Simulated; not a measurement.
# GeSbTe3: random packings

The task, for GeSbTe3: see where random packings of this composition relax to.

All numbers below are computed with an electronic-structure code (DFT PBE, scalar-relativistic, plane waves, PAW).

**1. The structure to begin with**

The cell holds 15 atoms (Ge3Sb3Te9): a = 8.181 Å, b = 7.909 Å, c = 7.610 Å, α = 84.68°, β = 90.55°, γ = 89.31°.

3 Ge, 3 Sb, 9 Te were thrown into a skewed cell at random, at 1.08 times a reference volume of the solid, and pushed apart as soft spheres.

As a file:

```
Ge Sb Te
1.0
     8.18065    0.04907   -0.03896
     0.04907    7.90050    0.35992
    -0.03896    0.35992    7.60181
Ge Sb Te
3 3 9
Cartesian
  5.9231 3.0506 4.7057
  6.3627 1.4565 2.0965
  5.3465 4.7117 7.0022
  0.8685 5.0570 1.7309
  2.2475 2.2519 2.1748
  4.9898 6.6754 1.0476
  5.4429 1.8752 7.2382
  3.2868 5.4061 5.7475
  0.8588 3.1983 7.5119
  8.0882 2.9237 3.5255
  4.4109 4.1602 2.2271
  3.7580 0.8389 3.8059
  7.3491 6.7818 3.4719
  7.2428 6.4991 7.1875
  2.3607 7.2468 1.0208
```

**2. Relaxing on a coarse mesh**

Cell and atoms move without symmetry, on a coarse mesh with loose thresholds.

input.yaml

```yaml
crystal:
  lattice:
    - [8.180654, 0.049068, -0.038962]
    - [0.049068, 7.900499, 0.359925]
    - [-0.038962, 0.359925, 7.601814]
  atoms:
    - { symbol: Ge, position: [0.7247982603, 0.3540251918, 0.6059704774] }
    - { symbol: Ge, position: [0.7780656993, 0.1671370289, 0.2718684759] }
    - { symbol: Ge, position: [0.6545281924, 0.551383231, 0.8983725976] }
    - { symbol: Sb, position: [0.1033267928, 0.6304078821, 0.1983833757] }
    - { symbol: Sb, position: [0.2744203129, 0.2708148552, 0.2746734846] }
    - { symbol: Sb, position: [0.6054197014, 0.8365540148, 0.1012992517] }
    - { symbol: Te, position: [0.6687105061, 0.1900687087, 0.9465900129] }
    - { symbol: Te, position: [0.4013536348, 0.6486426018, 0.7274093289] }
    - { symbol: Te, position: [0.1074503277, 0.3598871719, 0.971689147] }
    - { symbol: Te, position: [0.9887930049, 0.3433052213, 0.4525807363] }
    - { symbol: Te, position: [0.5374106208, 0.5108670517, 0.2715324234] }
    - { symbol: Te, position: [0.4612672739, 0.0805768889, 0.4992056917] }
    - { symbol: Te, position: [0.895357083, 0.8336272701, 0.4218391355] }
    - { symbol: Te, position: [0.8850547153, 0.7755100061, 0.9133207921] }
    - { symbol: Te, position: [0.2835408711, 0.9112851937, 0.0925964463] }
  symmetry: { detect: false }
basis:
  ecutwfc: 420
kpoints:
  mp_grid: { grid: [2, 2, 2], shift: [0.5, 0.5, 0.5] }
hamiltonian:
  xc: pbe
scf:
  occupations: { method: gaussian, width: 0.1 }
  lower_state_search: "off"
output:
  forces: true
  stress: true
  eigenvalues: true
relax:
  adjacent_minimum: "off"
  f_tol: 0.04
  max_steps: 70
  cell: { stress_tol: 0.3 }
```

Run with:

```
$ dft run input.yaml --threads 2 --pin off --max-ram 5120MiB --backend cpu --events-out ev --progress --plain --runs-dir out
```

The program printed:

```text
Warning: RAYON_NUM_THREADS=2 ignored (pool sized by the plan → 2); use --threads N
Engine: dft, x86_64-unknown-linux-gnu
Pseudopotentials: kind: paw
Pseudopotential: Ge, paw, valence charge 14, recommended cutoff 420 eV (normal), Ge.paw
Pseudopotential: Sb, paw, valence charge 15, recommended cutoff 420 eV (normal), Sb.paw
Pseudopotential: Te, paw, valence charge 16, recommended cutoff 420 eV (normal), Te.paw
Functional definition: PBE
  parameter kappa = 0.804
  parameter beta = 0.06672455060314922
  exchange = pbe_x(kappa = kappa, mu = beta*pi^2/3)
  correlation = pbe_c(beta = beta)
Crystal: 15 atoms, lattice volume = 490.223 Å³
Basis set: ecut = 420 eV, 9599 PW (Γ), exchange–correlation on 120×108×108 points (8 copies of the dense FFT grid, shifted against one another)
Bands: 139, of which v1, the nominal top of the filled ones, is band 116 counted from 1 (115 counted from 0)
Symmetry: 1 space group operations
k-points: 4 of 8 (time reversal used)
Non-local potential: Ge, projectors of the file, l = 0: 2, l = 1: 2, l = 2: 3, l = 3: 1
Non-local potential: Sb, projectors of the file, l = 0: 2, l = 1: 2, l = 2: 2, l = 3: 2
Non-local potential: Te, projectors of the file, l = 0: 2, l = 1: 2, l = 2: 2, l = 3: 2
PAW form: soft (Blöchl's): semilocal exchange-correlation on the pseudo side does not see the compensation charge
PAW one-centre angular grid: Ge, 590 points (default); XC on 64 Gauss nodes
PAW one-centre angular grid: Sb, 590 points (default); XC on 64 Gauss nodes
PAW one-centre angular grid: Te, 590 points (default); XC on 64 Gauss nodes
Initial density: superposition of atomic densities (neutral atoms: chi_scale 0, normalization atom), corrected by the library's trained network
Initial wavefunctions: pseudopotential atomic-orbital guess
Functional: x = pbe(κ = 0.804, μ = 0.2195149727645171), c = pbe(β = 0.06672455060314922)
SCF iter   1: F=—  HF=-95151.847412 eV  |F-HF|=—  |Δ(HF+E_count)|=         —  Δρ=3.41e-3  dr2=1.81e-1  ethr=1.77e-3  ⟨swp⟩=6.2  Hψ=2126  notcnv=0  defer=19
preconditioner: auto → LDOS  [metal: Δε(μ)=0.019 eV  Ē_g=8.461 eV  σ=0.100 eV  W_gap=0.11  n_scr=110 (ndim 8)  ℏωp=15.1 eV  f_vac=0.095  D(μ)=10.39/eV (n_scr^D=70)  β→1.0]
SCF iter   2: F=—  HF=-95151.821455 eV  |F-HF|=—  |Δ(HF+E_count)|=   2.60e-2  Δρ=1.71e-3  dr2=2.36e-2  ethr=7.84e-5  ⟨swp⟩=3.0  Hψ=1133  notcnv=0  defer=27
SCF iter   3: F=—  HF=-95151.818373 eV  |F-HF|=—  |Δ(HF+E_count)|=   3.08e-3  Δρ=9.23e-4  dr2=9.80e-3  ethr=1.02e-5  ⟨swp⟩=2.0  Hψ=965  notcnv=0  defer=27
SCF iter   4: F=—  HF=-95151.816494 eV  |F-HF|=—  |Δ(HF+E_count)|=   1.88e-3  Δρ=3.24e-4  dr2=1.83e-3  ethr=4.24e-6  ⟨swp⟩=2.0  Hψ=963  notcnv=0  defer=27
SCF iter   5: F=—  HF=-95151.816200 eV  |F-HF|=—  |Δ(HF+E_count)|=   2.94e-4  Δρ=1.21e-4  dr2=2.57e-4  ethr=7.94e-7  ⟨swp⟩=2.0  Hψ=550  notcnv=0  defer=27
SCF iter   6: F=—  HF=-95151.816182 eV  |F-HF|=—  |Δ(HF+E_count)|=   1.84e-5  Δρ=5.54e-5  dr2=4.64e-5  ethr=1.11e-7  ⟨swp⟩=2.0  Hψ=879  notcnv=0  defer=27
SCF iter   7: F=—  HF=-95151.816209 eV  |F-HF|=—  |Δ(HF+E_count)|=   2.76e-5  Δρ=2.02e-5  dr2=6.42e-6  ethr=2.01e-8  ⟨swp⟩=2.0  Hψ=879  notcnv=0  defer=27
SCF iter   8: F=—  HF=-95151.816209 eV  |F-HF|=—  |Δ(HF+E_count)|=   7.59e-7  Δρ=7.03e-6  dr2=5.19e-7  ethr=2.78e-9  ⟨swp⟩=2.0  Hψ=631  notcnv=0  defer=27
SCF iter   9: F=-95151.816209 eV  HF=-95151.816209 eV  |F-HF|=2.74e-8  |Δ(HF+E_count)|=   6.81e-9  Δρ=2.47e-6  dr2=4.96e-8  ethr=4.33e-11  ⟨swp⟩=13.2  Hψ=2846  notcnv=0
SCF 1 converged in 9 iterations: F = -95151.816209 eV  dr2 = 4.96e-8
relax step   1: F+E_penalty+E_count = -95151.81620868 eV  Δ(F+E_penalty+E_count) = +0.000e0 eV  max|allowed force component| = 2.247e0 eV/Å  Δτ_max = 0.0000 Å  P = +6.816 GPa  Ω = 490.223 Å³  (9 SCF iters, dr2 threshold 1.00e-7 eV, accepted)
[... from here on, the SCF cycles and remarks between the steps are left out, and one step in 2 is shown ...]
relax step   2: F+E_penalty+E_count = -95154.52191441 eV  Δ(F+E_penalty+E_count) = -2.706e0 eV  max|allowed force component| = 1.241e0 eV/Å  Δτ_max = 0.1949 Å  P = +0.705 GPa  Ω = 530.277 Å³  energy of the carried Pulay correction = -6.491e-3 eV  (8 SCF iters, dr2 threshold 1.50e-6 eV, accepted)
relax step   4: F+E_penalty+E_count = -95156.01705889 eV  Δ(F+E_penalty+E_count) = -6.552e-1 eV  max|allowed force component| = 5.769e-1 eV/Å  Δτ_max = 0.1974 Å  P = -0.269 GPa  Ω = 538.134 Å³  energy of the carried Pulay correction = -7.705e-3 eV  (7 SCF iters, dr2 threshold 1.50e-6 eV, accepted)
relax step   6: F+E_penalty+E_count = -95156.45742162 eV  Δ(F+E_penalty+E_count) = +4.017e-2 eV  max|allowed force component| = 2.325e0 eV/Å  Δτ_max = 0.1951 Å  P = +1.193 GPa  Ω = 542.044 Å³  energy of the carried Pulay correction = -8.302e-3 eV  (8 SCF iters, dr2 threshold 1.50e-6 eV, rejected (line search))
relax step   8: F+E_penalty+E_count = -95156.97633681 eV  Δ(F+E_penalty+E_count) = -2.364e-1 eV  max|allowed force component| = 2.728e-1 eV/Å  Δτ_max = 0.0969 Å  P = +0.107 GPa  Ω = 538.711 Å³  energy of the carried Pulay correction = -7.793e-3 eV  (6 SCF iters, dr2 threshold 1.50e-6 eV, accepted)
relax step  10: F+E_penalty+E_count = -95157.52563880 eV  Δ(F+E_penalty+E_count) = -2.637e-1 eV  max|allowed force component| = 2.591e-1 eV/Å  Δτ_max = 0.1951 Å  P = +0.227 GPa  Ω = 536.626 Å³  energy of the carried Pulay correction = -7.473e-3 eV  (9 SCF iters, dr2 threshold 1.50e-6 eV, accepted)
relax step  12: F+E_penalty+E_count = -95157.75276664 eV  Δ(F+E_penalty+E_count) = -8.209e-2 eV  max|allowed force component| = 2.751e-1 eV/Å  Δτ_max = 0.1926 Å  P = -0.043 GPa  Ω = 547.106 Å³  energy of the carried Pulay correction = -9.069e-3 eV  (9 SCF iters, dr2 threshold 1.50e-6 eV, accepted)
relax step  14: F+E_penalty+E_count = -95157.84499455 eV  Δ(F+E_penalty+E_count) = -1.593e-2 eV  max|allowed force component| = 1.289e-1 eV/Å  Δτ_max = 0.2000 Å  P = -0.014 GPa  Ω = 541.774 Å³  energy of the carried Pulay correction = -8.261e-3 eV  (8 SCF iters, dr2 threshold 1.50e-6 eV, accepted)
relax step  16: F+E_penalty+E_count = -95157.92849275 eV  Δ(F+E_penalty+E_count) = -6.497e-2 eV  max|allowed force component| = 4.027e-2 eV/Å  Δτ_max = 0.0000 Å  P = +0.254 GPa  Ω = 543.402 Å³  stress off target by 6.52e-1 GPa  SCF on the basis re-selected at this cell (its energy is not comparable with the rows above)  (9 SCF iters)
relax step  18: F+E_penalty+E_count = -95157.96283541 eV  Δ(F+E_penalty+E_count) = -3.700e-2 eV  max|allowed force component| = 5.185e-2 eV/Å  Δτ_max = 0.0709 Å  P = -0.108 GPa  Ω = 561.348 Å³  energy of the carried Pulay correction = -2.702e-3 eV  (7 SCF iters, dr2 threshold 1.50e-6 eV, accepted)
relax step  20: F+E_penalty+E_count = -95158.01044994 eV  Δ(F+E_penalty+E_count) = -2.923e-2 eV  max|allowed force component| = 1.135e-1 eV/Å  Δτ_max = 0.0910 Å  P = -0.075 GPa  Ω = 554.008 Å³  energy of the carried Pulay correction = -1.545e-3 eV  (7 SCF iters, dr2 threshold 1.50e-6 eV, accepted)
[... 5 lines left out ...]
Step cancelled. What follows is not a result of the run: it is the report of the last solve that finished, which converged after 7 SCF iterations.
Free energy (F): -95158.010450 eV
Harris-Foulkes:  -95158.010450 eV  (|F-HF|=2.19e-7)
Internal energy: -95157.974641 eV  (E = F + TS)
E sigma→0 (E₀):  -95157.992546 eV
Entropy (-TS):   -0.035809 eV (-2.387 meV/atom)
Fermi energy:    6.866409 eV
--- Per-component energies (eV) ---
  E_band       = -3834.863929
  E_kinetic    = 2563.351600
  E_local      = -28506.131863  (includes V_loc(G=0)·N_el)
  E_nonlocal   = -463.182346
  E_hartree    = 14896.927220
  E_xc         = -1753.092034
  E_vxc        = -1408.364101  (∫ρ·V_xc dr)
  E_paw        = -61731.636853  (= ΣΔE_a)
  E_vpaw       = -5814.399448  (= ΣTr[D̂ρ^β])
  E_aug_tail   = -0.000777  (compensation charges beyond the density's cutoff)
  E_ewald      = -20164.209589
  E_smearing   = -0.035809  (= −TS)
  E_closure    = -0.000000  (closes the sum)
  Σ components = -95158.010450   (vs F -95158.010450, Δ=0.00e0)
--- Forces (eV/Å), atoms counted from 1 ---
  atom   1  Ge    -0.03354309     0.07246494     0.04946030
  atom   2  Ge    -0.00560039    -0.10729712    -0.04489694
  atom   3  Ge    -0.00703967     0.02964058    -0.01692205
  atom   4  Sb     0.01153081    -0.04249323    -0.10044492
  atom   5  Sb     0.00538174    -0.05739018    -0.11345132
  atom   6  Sb    -0.09035645     0.09602415     0.04181445
  atom   7  Te     0.00261445     0.00066997     0.08396221
  atom   8  Te     0.02629733    -0.07340874    -0.00244493
  atom   9  Te     0.02105567     0.00862920     0.01113731
  atom  10  Te     0.00664172     0.00711829     0.04912487
  atom  11  Te     0.02406982     0.00095423    -0.00177932
  atom  12  Te    -0.01675357    -0.02756826    -0.03988743
  atom  13  Te    -0.01362944     0.08985174     0.07007527
  atom  14  Te     0.03316619    -0.02997801     0.00139394
  atom  15  Te     0.03608778     0.03268690     0.01287165
  max |Σ_I F_I| component: 9.55e-5 eV/Å
--- Stress (GPa, compression-positive) ---
       -0.083483       0.048806      -0.024403
        0.048807      -0.056571       0.072316
       -0.024403       0.072316      -0.159339
  P = ⅓ Tr σ = -0.0998 GPa (-0.998 kbar)
--- Band table (eV) ---
[... 4 lines left out ...]
End of that report.
Error: SIGTERM received: cancelled by the caller after 1 completed SCF iterations
```

It took 15 min on 2 threads of Intel Xeon at 2.50GHz (Skylake/Cascade Lake), shared host.

The steps of the relaxation:

```csv
step,energy from step 1 (eV/cell),largest force component (eV/Å),pressure (GPa),volume (Å³)
1,0.0000,2.2474,6.82,490.22
2,-2.7057,1.2409,0.70,530.28
3,-3.5457,0.9130,-0.26,536.82
4,-4.2009,0.5769,-0.27,538.13
5,-4.6814,0.3629,0.26,537.74
6x,-4.6412,2.3249,1.19,542.04
7,-4.9238,0.3692,0.15,537.42
8,-5.1601,0.2728,0.11,538.71
9,-5.4457,0.2007,0.10,538.87
10,-5.7094,0.2591,0.23,536.63
11,-5.8545,0.3384,-0.11,544.24
12,-5.9366,0.2751,-0.04,547.11
13,-6.0129,0.1678,-0.13,548.08
14,-6.0288,0.1289,-0.01,541.77
15,-6.0473,0.0396,0.03,543.40
16,-6.1123,0.0403,0.25,543.40
17,-6.1096,0.2096,-0.24,566.60
18,-6.1466,0.0518,-0.11,561.35
19,-6.1650,0.2217,-0.02,556.37
20,-6.1942,0.1135,-0.08,554.01
```

Step 1 is the start. Step 16 repeats the geometry before on a plane-wave basis chosen anew for that cell, so the energy can jump there without any move; the table keeps such jumps. 1 step was tried and not accepted (6; marked x where the table lists them). The job hit its time limit at 20 steps, unconverged.

| input's cell | before | last step | change |
| --- | --- | --- | --- |
| a (Å) | 8.181 | 7.701 | -5.9 % |
| b (Å) | 7.909 | 9.397 | +18.8 % |
| c (Å) | 7.610 | 7.902 | +3.8 % |
| α (°) | 84.68 | 75.78 | -8.90° |
| β (°) | 90.55 | 89.97 | -0.58° |
| γ (°) | 89.31 | 88.13 | -1.19° |
| volume (Å³/atom) | 32.68 | 36.93 | +13.0 % |

The largest move, 0.97 Å, apart from the change of the cell, is shared by several atoms, Te8 among them.

[end of part 1 of 2]
